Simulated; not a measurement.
# C2H7NSi: the cost of one run

Method: the settings change from run to run; program: unnamed code, Gaussian basis.

### Step 1. The geometry

The structure was relaxed beforehand with PBE0-D4 in a triple-zeta def2 set.

SMILES `CC1N[SiH2]1`, 11 atoms, charge 0, spin multiplicity 1.

Atoms are counted from 1 here; the program's logs count them from 0.

Bond lengths: C1–C2 1.504 Å, C1–H5 1.092 Å, C1–H6 1.095 Å, C1–H7 1.093 Å, C2–N3 1.495 Å, C2–Si4 1.836 Å, C2–H8 1.093 Å, N3–Si4 1.727 Å, N3–H9 1.010 Å, Si4–H10 1.482 Å, Si4–H11 1.479 Å. Angles: C2–C1–H5 111.0°, C2–C1–H6 110.9°, C2–C1–H7 110.8°, H5–C1–H6 107.6°, H5–C1–H7 108.3°, H6–C1–H7 108.1°, C1–C2–N3 115.4°, C1–C2–Si4 126.8°, C1–C2–H8 113.5°, N3–C2–Si4 61.4°, N3–C2–H8 114.7°, Si4–C2–H8 114.3°, C2–N3–Si4 69.0°, C2–N3–H9 116.3°, Si4–N3–H9 124.4°, C2–Si4–N3 49.5°, C2–Si4–H10 118.7°, C2–Si4–H11 124.3° and more.

### Step 2. B3LYP/pcseg-2

Set apart from the defaults: coordinates scaled by 1.05, a grid of angular degree 47, high accuracy.

Contents of in.yaml:

```yaml
crystal:
  periodic: [false, false, false]
  atoms:
    - {symbol: C, position_ang: [-0.839549, 1.329111, -0.227518]}
    - {symbol: C, position_ang: [0.222636, 0.311111, 0.345293]}
    - {symbol: N, position_ang: [-0.346634, -1.088459, 0.770317]}
    - {symbol: Si, position_ang: [0.901021, -1.264607, -0.533071]}
    - {symbol: H, position_ang: [-1.519134, 0.822973, -0.999647]}
    - {symbol: H, position_ang: [-1.511313, 1.736810, 0.612289]}
    - {symbol: H, position_ang: [-0.320317, 2.218849, -0.733497]}
    - {symbol: H, position_ang: [0.948851, 0.782555, 1.097870]}
    - {symbol: H, position_ang: [-0.199868, -1.367282, 1.782409]}
    - {symbol: H, position_ang: [2.337177, -1.754725, -0.186863]}
    - {symbol: H, position_ang: [0.395800, -1.786187, -1.905950]}
basis:
  gaussian: {orbitals: pcseg-2, final_grid: {core_spheres: 20, valence_spheres: 16, degree: 47}}
hamiltonian: {xc: {name: B3LYP}}
accuracy: high
output: {forces: true}
```

On the command line:

```console
> dft run in.yaml --threads 2 --pin off --events-out ev --progress --plain --max-ram 4352MiB
```

What time and memory should one allow on 2 threads of Arm Neoverse V1, shared host?

About 29 s, with a peak of 1.4 GiB.
